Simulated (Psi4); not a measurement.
# CH6Sn (SnMeH3): BLYP/def2-SVP (core potential)

Aim: the energy change on altering one bond length of CH6Sn (SnMeH3) at BLYP/def2-SVP (core potential), from 2 runs. 

Program for the calculation: Psi4 1.11.

8 further runs of the same task are left out: 7 that didn't finish, 1 set aside as unsound or not needed.

### Step 1. The system as given

CH6Sn: 8 atoms, total charge 0, spin state singlet. As SMILES, `[H][Sn]([H])([H])[CH3]`. Geometry: a GFN2-xTB relaxation, a rough one for these elements and not checked as a minimum.

Bond lengths: Sn1–C2 2.146 Å, C2–H3 1.084 Å, C2–H4 1.084 Å, C2–H5 1.084 Å, Sn1–H6 1.658 Å, Sn1–H7 1.658 Å, Sn1–H8 1.658 Å. Some angles: Sn1–C2–H3 110.5°, Sn1–C2–H4 110.5°, Sn1–C2–H5 110.5°, C2–Sn1–H6 111.7°, C2–Sn1–H7 111.6°, C2–Sn1–H8 111.7°, H3–C2–H4 108.4°, H3–C2–H5 108.5°, H4–C2–H5 108.5°, H6–Sn1–H7 107.2°.

### Step 2. The energy at BLYP/def2-SVP (core potential)

The input, ch6sn.py:

```python
import psi4

psi4.set_memory(1600000000)
psi4.set_num_threads(1)
psi4.set_output_file('run.log', False)

molecule = psi4.geometry("""
Sn    -0.000920     0.003050    -0.985350
C      0.001870    -0.004250     1.160290
H     -1.011380     0.046020     1.542100
H      0.553080     0.847680     1.541410
H      0.465660    -0.908820     1.535730
H      1.538140    -0.016350    -1.601740
H     -0.754420     1.350160    -1.591220
H     -0.792040    -1.317480    -1.601220
symmetry c1
""")

psi4.set_options({
    'basis': 'def2-SVP',
    'puream': True,
    'e_convergence': 1e-09,
    'd_convergence': 1e-08,
    'scf_type': 'pk',
    'dft_radial_points': 99,
    'dft_spherical_points': 590,
})

E, wfn = psi4.energy("blyp", return_wfn=True)
psi4.oeprop(wfn, "MAYER_INDICES", "QUADRUPOLE", "DIPOLE")
print(f'total energy {E:.8f} hartree = {E * 27.211386:.5f} eV')
```

On the command line:

```sh
python ch6sn.py
```

run.log (excerpt; [...] marks lines left out):

```text
[...]
    !!!  WARNING: ECP capability is in beta. Please check occupations closely.  !!!
[...]
  Running in c1 symmetry.
[...]
  Nuclear repulsion =   81.073786860285239
[...]
  Multiplicity = 1
[...]
  Nalpha       = 17
  Nbeta        = 17
[...]
    Number of basis functions: 70
[...]
   @RKS iter   1:  -255.41462136525126   -1.01297e+00   1.23866e-02 ADIIS/DIIS
[...]
   @RKS iter  11:  -255.84052419059731   -1.13687e-12   6.40866e-09 DIIS
[...]
    Orbital Energies [Eh]
    ---------------------
    Doubly Occupied:
       1A     -9.917923     2A     -4.881790     3A     -3.260631
       4A     -3.260631     5A     -3.260040     6A     -0.925210
       7A     -0.925204     8A     -0.923448     9A     -0.919407
      10A     -0.919403    11A     -0.611529    12A     -0.452812
      13A     -0.356323    14A     -0.356095    15A     -0.272931
      16A     -0.272817    17A     -0.260071
[...]
  @RKS Final Energy:  -255.84052419059731
   => Energetics <=
    Nuclear Repulsion Energy =             81.0737868602852387
    One-Electron Energy =                -592.1956980621248476
    Two-Electron Energy =                 280.8766317694764894
    DFT Exchange-Correlation Energy =     -25.5952447582341840
    Empirical Dispersion Energy =           0.0000000000000000
    VV10 Nonlocal Energy =                  0.0000000000000000
    Total Energy =                       -255.8405241905973071
[...]
 Multipole Moments:
 ------------------------------------------------------------------------------------
     Multipole            Electronic (a.u.)      Nuclear  (a.u.)        Total (a.u.)
 ------------------------------------------------------------------------------------
 L = 1.  Multiply by 2.5417464519 to convert [e a0] to [Debye]
 Dipole X            :         -0.0205072            0.0225172            0.0020100
 Dipole Y            :          0.0648275           -0.0662431           -0.0014156
 Dipole Z            :        -20.1456269           20.4845205            0.3388936
 Magnitude           :                                                    0.3389025
 L = 2.  Multiply by 1.3450342976 to convert [e a0^2] to [Debye ang]
 Quadrupole XX       :        -44.2072909           18.2410657          -25.9662253
 Quadrupole XY       :          0.0036307           -0.0044944           -0.0008636
[...]
```

On the terminal:

```text
total energy -255.84052419 hartree = -6961.77526 eV
```

Wall time 14 s (1 thread of Intel Xeon Platinum 8259CL at 2.50GHz (Skylake/Cascade Lake), shared host); peak memory 1.1 GiB.

### Step 3. The distorted shape at the same level

The input, calc.dat:

```
memory 1.6 GB

molecule m {
  0 1
  Sn    -0.43796482     0.01126277    -1.68733457
  C     -0.43269248    -0.00253223     2.36733740
  H     -2.34745748     0.09246430     3.08885373
  H      0.60894346     1.60738214     3.08754982
  H      0.44374360    -1.71192179     3.07681617
  H      2.90666334    -0.03089702    -3.02684992
  H     -1.86187345     2.55693173    -2.83226293
  H     -1.93296495    -2.48417727    -2.85116020
  units au
  symmetry c1
  no_reorient
  no_com
}

set {
  basis def2-SVP
  puream true
  e_convergence 1e-09
  d_convergence 1e-08
  scf_type pk
  dft_radial_points 99
  dft_spherical_points 590
}

result, w = energy('blyp', return_wfn=True)
oeprop(w, 'WIBERG_LOWDIN_INDICES', 'QUADRUPOLE', 'LOWDIN_CHARGES')
print_variables()
```

On the command line:

```sh
psi4 -n 1 calc.dat calc.out
```

calc.out (excerpt; [...] marks lines left out):

```text
[...]
    !!!  WARNING: ECP capability is in beta. Please check occupations closely.  !!!
[...]
  Running in c1 symmetry.
[...]
  Nuclear repulsion =   80.050476035411307
[...]
  Multiplicity = 1
[...]
  Nalpha       = 17
  Nbeta        = 17
[...]
    Number of basis functions: 70
[...]
   @RKS iter   1:  -255.42216907502547   -1.05220e+00   1.22036e-02 DIIS/ADIIS
[...]
   @RKS iter  11:  -255.83704833990365   -6.02540e-12   8.93945e-09 DIIS
[...]
    Orbital Energies [Eh]
    ---------------------
    Doubly Occupied:
       1A     -9.921651     2A     -4.886669     3A     -3.265625
       4A     -3.265234     5A     -3.264690     6A     -0.929661
       7A     -0.928156     8A     -0.926316     9A     -0.923845
      10A     -0.923803    11A     -0.614747    12A     -0.447077
      13A     -0.359325    14A     -0.358917    15A     -0.276347
      16A     -0.265819    17A     -0.256040
[...]
  @RKS Final Energy:  -255.83704833990365
   => Energetics <=
    Nuclear Repulsion Energy =             80.0504760354113074
    One-Electron Energy =                -590.0935987551257540
    Two-Electron Energy =                 279.7615685913814332
    DFT Exchange-Correlation Energy =     -25.5554942115706076
    Empirical Dispersion Energy =           0.0000000000000000
    VV10 Nonlocal Energy =                  0.0000000000000000
    Total Energy =                       -255.8370483399036459
[...]
 Multipole Moments:
 ------------------------------------------------------------------------------------
     Multipole            Electronic (a.u.)      Nuclear  (a.u.)        Total (a.u.)
 ------------------------------------------------------------------------------------
 L = 1.  Multiply by 2.5417464519 to convert [e a0] to [Debye]
 Dipole X            :         14.2345138          -14.4143264           -0.1798126
 Dipole Y            :         -0.2613930            0.2623696            0.0009766
 Dipole Z            :         22.7990315          -22.3743895            0.4246420
 Magnitude           :                                                    0.4611446
 L = 2.  Multiply by 1.3450342976 to convert [e a0^2] to [Debye ang]
 Quadrupole XX       :        -53.4205501           27.0731219          -26.3474282
 Quadrupole XY       :          0.1519504           -0.1485137            0.0034367
[...]
```

Wall time 14 s (1 thread of Intel Xeon Platinum 8259CL at 2.50GHz (Skylake/Cascade Lake), shared host); peak memory 1.1 GiB.

### Step 4. Summary of results

Level: BLYP/def2-SVP (core potential).

| quantity | value |
| --- | --- |
| first shape: total energy | -255.84052 Eh |
| first shape: dipole moment | 0.86 D |
| first shape: HOMO energy | -7.08 eV |
| first shape: LUMO energy | 0.05 eV |
| first shape: HOMO–LUMO gap | 7.12 eV |
| distorted shape: total energy | -255.83705 Eh |
| distorted shape: dipole moment | 1.17 D |
| distorted shape: HOMO energy | -6.97 eV |
| distorted shape: LUMO energy | -0.23 eV |
| distorted shape: HOMO–LUMO gap | 6.73 eV |
| energy change with the Sn1–H6 bond stretched from 1.658 to 1.907 Å | 0.095 eV |

With the Sn1–H6 bond stretched from 1.658 to 1.907 Å the energy rises by 0.09 eV (9.1 kJ/mol). The first shape isn't relaxed at this level, so the change isn't measured from a minimum.
